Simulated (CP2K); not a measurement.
**C2H7OPSi (SMILES C=CO[SiH2]P): PM6**

What is the vertical singlet–triplet gap of C2H7OPSi at PM6? The job is set up through an ASE script.

Program for the calculation: CP2K 2026.2.

1 further run of the same task is left out (set aside as unsound or not needed).

## 1. The molecule

C2H7OPSi has 12 atoms, charge 0, and is taken as a singlet. SMILES: `C=CO[SiH2]P`. The coordinates come from a GFN2-xTB relaxation. This is one conformer, not always the lowest.

Bond lengths: C1–C2 1.320 Å, C2–O3 1.346 Å, O3–Si4 1.629 Å, Si4–P5 2.246 Å, C1–H6 1.077 Å, C1–H7 1.073 Å, C2–H8 1.084 Å, Si4–H9 1.466 Å, Si4–H10 1.458 Å, P5–H11 1.385 Å, P5–H12 1.382 Å. Some angles: C1–C2–O3 126.2°, C2–O3–Si4 133.2°, O3–Si4–P5 110.8°, C1–C2–H8 122.3°, O3–C2–H8 111.5°, C2–C1–H6 121.5°, C2–C1–H7 120.8°, O3–Si4–H9 111.8°, O3–Si4–H10 98.0°, P5–Si4–H9 106.3°.

## 2. Energy and gradient at PM6

The input, molecule.xyz:

```xyz
12

C     -1.676560    -0.099360     1.123390
C     -0.470510     0.021330     1.646650
O      0.695380    -0.225350     1.021920
Si     1.078770    -0.601480    -0.515540
P      0.110830     0.827260    -1.952520
H     -1.818830    -0.416240     0.104240
H     -2.552440     0.120770     1.703460
H     -0.312320     0.339570     2.670980
H      0.604150    -1.939480    -0.882450
H      2.528880    -0.531270    -0.384680
H      0.832390     1.935670    -1.540150
H      0.980230     0.568570    -2.995300
```

The input, calc.py:

```python
import numpy as np
from ase.io import read
from ase.calculators.cp2k import CP2K

atoms = read("molecule.xyz")
atoms.set_cell([15.1, 13.9, 15.7])
atoms.center()
cp2k_input = """
&FORCE_EVAL
   METHOD QUICKSTEP
   &DFT
      CHARGE 0
      MULTIPLICITY 1
      &QS
         METHOD PM6
         EPS_DEFAULT 1.0E-10
         &SE
            &COULOMB
               CUTOFF [angstrom] 50
               RC_RANGE [angstrom] 0
            &END COULOMB
            &EXCHANGE
               CUTOFF [angstrom] 50
               RC_RANGE [angstrom] 0
            &END EXCHANGE
         &END SE
      &END QS
      ! cluster boundary conditions
      &POISSON
         PERIODIC NONE
         POISSON_SOLVER ANALYTIC
      &END POISSON
      &SCF
         SCF_GUESS ATOMIC
         EPS_SCF 1.0E-06
         MAX_SCF 80
         &DIAGONALIZATION
            ALGORITHM STANDARD
         &END DIAGONALIZATION
         &MIXING
            METHOD DIRECT_P_MIXING
            ALPHA 0.4
         &END MIXING
      &END SCF
      ! extra output
      &PRINT
         &MOMENTS
            PERIODIC F
            REFERENCE COM
            MAX_MOMENT 1
         &END MOMENTS
         &MO ON
            ENERGIES T
            OCCUPATION_NUMBERS T
            NDIGITS 6
            &EACH
               QS_SCF 0
            &END EACH
            ADD_LAST NUMERIC
         &END MO
         &HIRSHFELD OFF
         &END HIRSHFELD
      &END PRINT
   &END DFT
   ! atoms, cell and kinds
   &SUBSYS
   &END SUBSYS
&END FORCE_EVAL
"""
calculator = CP2K(command="cp2k.psmp -s", label="qs", inp=cp2k_input, basis_set=None, basis_set_file=None, potential_file=None, pseudo_potential=None, xc=None, cutoff=None, max_scf=None, charge=None, uks=False,
            force_eval_method=None, print_level="LOW", poisson_solver=None, stress_tensor=False)
atoms.calc = calculator
print("E / eV:", round(atoms.get_potential_energy(), 6))
forces = atoms.get_forces()
print(np.array2string(forces, precision=5, suppress_small=True))
print("largest force / (eV/A): %.4f" % np.linalg.norm(forces, axis=1).max())
```

The run is started by

```bash
$ OMP_NUM_THREADS=1 python calc.py
```

What it wrote:

```text
E / eV: -851.705767
[[-0.35508 -0.20537 -0.63362]
 [ 0.04291  0.46393  1.66008]
 [-0.4029   0.12318  0.52792]
 [-1.71743  2.52523 -4.54632]
 [ 0.66705 -4.33983  4.47921]
 [-0.53012 -0.08637 -0.10928]
 [-0.28709 -0.01829 -0.11265]
 [ 0.42967  0.07114  0.29383]
 [ 0.08896 -0.08302  0.07759]
 [ 0.16618  0.03286 -0.20553]
 [ 0.69387  2.33645  0.87973]
 [ 1.20398 -0.8199  -2.31096]]
largest force / (eV/A): 6.2723
```

qs.out:

```text
CP2K| version string:                                       CP2K version 2026.2
 CP2K| Input file name                                                    qs.inp

 GLOBAL| Basis set file name                                           BASIS_SET
 GLOBAL| Potential file name                                           POTENTIAL
 GLOBAL| Coordinate file name                                      __STD_INPUT__
 GLOBAL| Method name                                                        CP2K
 GLOBAL| Project name                                                         qs
 GLOBAL| Run type                                                   ENERGY_FORCE
 GLOBAL| FFT library                                                       FFTW3
 GLOBAL| Diagonalization library                                       ScaLAPACK
 GLOBAL| Global print level                                                  LOW
 GLOBAL| Total number of message passing processes                             1
 GLOBAL| Number of threads for this process                                    1
 GLOBAL| CPU model name                                 Intel(R) Xeon(R) 6975P-C

 GENERATE|  Preliminary Number of Bonds generated:                             0
 GENERATE|  Achieved consistency in connectivity generation.

 *** WARNING in qs_kind_types.F:2264 :: Information provided in the input ***
[... 5 lines left out ...]
 *** WARNING in qs_kind_types.F:2264 :: Information provided in the input ***
[... 5 lines left out ...]
 *** WARNING in qs_kind_types.F:2264 :: Information provided in the input ***
[... 74 lines left out ...]
  *** SCF run converged in    17 steps ***
[... 9 lines left out ...]
  Heat of formation [kcal/mol]:                              -141.91515815984494
[... 13 lines left out ...]
 SE_DIPOLE| Moment [a.u.]          -0.35475599      -0.16058258      -0.07206916
[... 1 line left out ...]
 SE_DIPOLE| Derivative [a.u.]       0.00000000       0.00000000       0.00000000
[... 27 lines left out ...]
 -------------------------------------------------------------------------------
```

Run time: 1.3 s. Hardware: 1 thread of Intel Xeon 6975P-C (Granite Rapids), shared host; peak memory 0.19 GiB.

## 3. The triplet

molecule.xyz is that of step 2.

The input, calc.py:

```python
import numpy as np
from ase.io import read
from ase.calculators.cp2k import CP2K

atoms = read("molecule.xyz")
atoms.set_cell([15.1, 13.9, 15.7])
atoms.center()
template = """
&FORCE_EVAL
   METHOD Quickstep
   &DFT
      CHARGE 0
      MULTIPLICITY 3
      LSD T
      &QS
         METHOD PM6
         EPS_DEFAULT 1.0E-10
         &SE
            &COULOMB
               CUTOFF [angstrom] 50
               RC_RANGE [angstrom] 0
            &END COULOMB
            &EXCHANGE
               CUTOFF [angstrom] 50
               RC_RANGE [angstrom] 0
            &END EXCHANGE
         &END SE
      &END QS
      &POISSON
         PERIODIC NONE
         POISSON_SOLVER ANALYTIC
      &END POISSON
      &SCF
         SCF_GUESS ATOMIC
         EPS_SCF 1.0E-06
         MAX_SCF 50
         &OT ON
            MINIMIZER DIIS
            PRECONDITIONER FULL_SINGLE_INVERSE
         &END OT
         &OUTER_SCF
            EPS_SCF 1.0E-06
            MAX_SCF 10
         &END OUTER_SCF
      &END SCF
      &PRINT
         &MOMENTS
            PERIODIC F
            REFERENCE COM
            MAX_MOMENT 1
         &END MOMENTS
         &MO_CUBES
            NLUMO 1
            NHOMO -1
            WRITE_CUBE F
         &END MO_CUBES
         &HIRSHFELD OFF
         &END HIRSHFELD
      &END PRINT
   &END DFT
   &SUBSYS
   &END SUBSYS
&END FORCE_EVAL
"""
calc = CP2K(command="cp2k.psmp -s", label="calc", inp=template, basis_set=None, basis_set_file=None, potential_file=None, pseudo_potential=None, xc=None, cutoff=None, max_scf=None, charge=None, uks=False,
            force_eval_method=None, print_level="LOW", poisson_solver=None, stress_tensor=False)
atoms.calc = calc
e = atoms.get_potential_energy()
f = atoms.get_forces()
print(f"energy = {e:.6f} eV")
print("forces (eV/angstrom):")
for s, v in zip(atoms.get_chemical_symbols(), f):
    print(f"{s:2s} {v[0]:10.5f} {v[1]:10.5f} {v[2]:10.5f}")
```

The run is started by

```bash
$ OMP_NUM_THREADS=1 python calc.py
```

What it wrote:

```text
energy = -849.373877 eV
forces (eV/angstrom):
C    -7.42248   -0.96613   -3.86359
C     8.05991    1.10323    4.53207
O    -1.30846    0.29636    1.06373
Si   -1.75653    2.49865   -4.66275
P     0.67405   -4.34579    4.46762
H    -0.48834   -0.10236   -0.15872
H    -0.29846   -0.00016   -0.04055
H     0.39350    0.03984    0.22202
H     0.09176   -0.07780    0.07609
H     0.16163    0.03380   -0.20317
H     0.69212    2.33672    0.88149
H     1.20129   -0.81636   -2.31424
```

calc.out:

```text
CP2K| version string:                                       CP2K version 2026.2
 CP2K| Input file name                                                  calc.inp

 GLOBAL| Basis set file name                                           BASIS_SET
 GLOBAL| Potential file name                                           POTENTIAL
 GLOBAL| Coordinate file name                                      __STD_INPUT__
 GLOBAL| Method name                                                        CP2K
 GLOBAL| Project name                                                       calc
 GLOBAL| Run type                                                   ENERGY_FORCE
 GLOBAL| FFT library                                                       FFTW3
 GLOBAL| Diagonalization library                                       ScaLAPACK
 GLOBAL| Global print level                                                  LOW
 GLOBAL| Total number of message passing processes                             1
 GLOBAL| Number of threads for this process                                    1
 GLOBAL| CPU model name                                 Intel(R) Xeon(R) 6975P-C

 GENERATE|  Preliminary Number of Bonds generated:                             0
 GENERATE|  Achieved consistency in connectivity generation.

[... 3 lines left out ...]
 *** WARNING in qs_kind_types.F:2264 :: Information provided in the input ***
[... 5 lines left out ...]
 *** WARNING in qs_kind_types.F:2264 :: Information provided in the input ***
[... 80 lines left out ...]
  Step     Update method      Time    Convergence         Total energy    Change
[... 17 lines left out ...]
  Heat of formation [kcal/mol]:                               -50.60771581313593
[... 15 lines left out ...]
  Step     Update method      Time    Convergence         Total energy    Change
[... 14 lines left out ...]
  Total energy [eV]:                                         -849.37387711666679
[... 4 lines left out ...]
  outer SCF iter =    2 RMS gradient =   0.94E-06 energy =        -31.2139169986
[... 2 lines left out ...]
 SE_DIPOLE| Dipole type                                             non-periodic
[... 1 line left out ...]
 SE_DIPOLE| Moment [Debye]         -0.57637656      -0.29455973       0.15752829
[... 2 lines left out ...]
 *** WARNING in qs_scf_post_se.F:140 :: Printing of MO cube files not ***
[... 28 lines left out ...]
 -------------------------------------------------------------------------------
```

Run time: 2.3 s. Hardware: 1 thread of Intel Xeon 6975P-C (Granite Rapids), shared host; peak memory 0.19 GiB.

## 4. Results

Level: PM6.

| quantity | value |
| --- | --- |
| singlet: total energy | -31.29961 Eh |
| singlet: dipole moment | 1.01 D |
| singlet: HOMO energy | -9.52 eV |
| singlet: heat of formation | -141.9 kcal/mol |
| triplet: total energy | -31.21392 Eh |
| triplet: dipole moment | 0.67 D |
| triplet: heat of formation | -88.1 kcal/mol |
| vertical energy of the triplet above the singlet | 2.332 eV |

What this shows: At this shape the triplet lies 2.33 eV (54 kcal/mol) above the singlet.
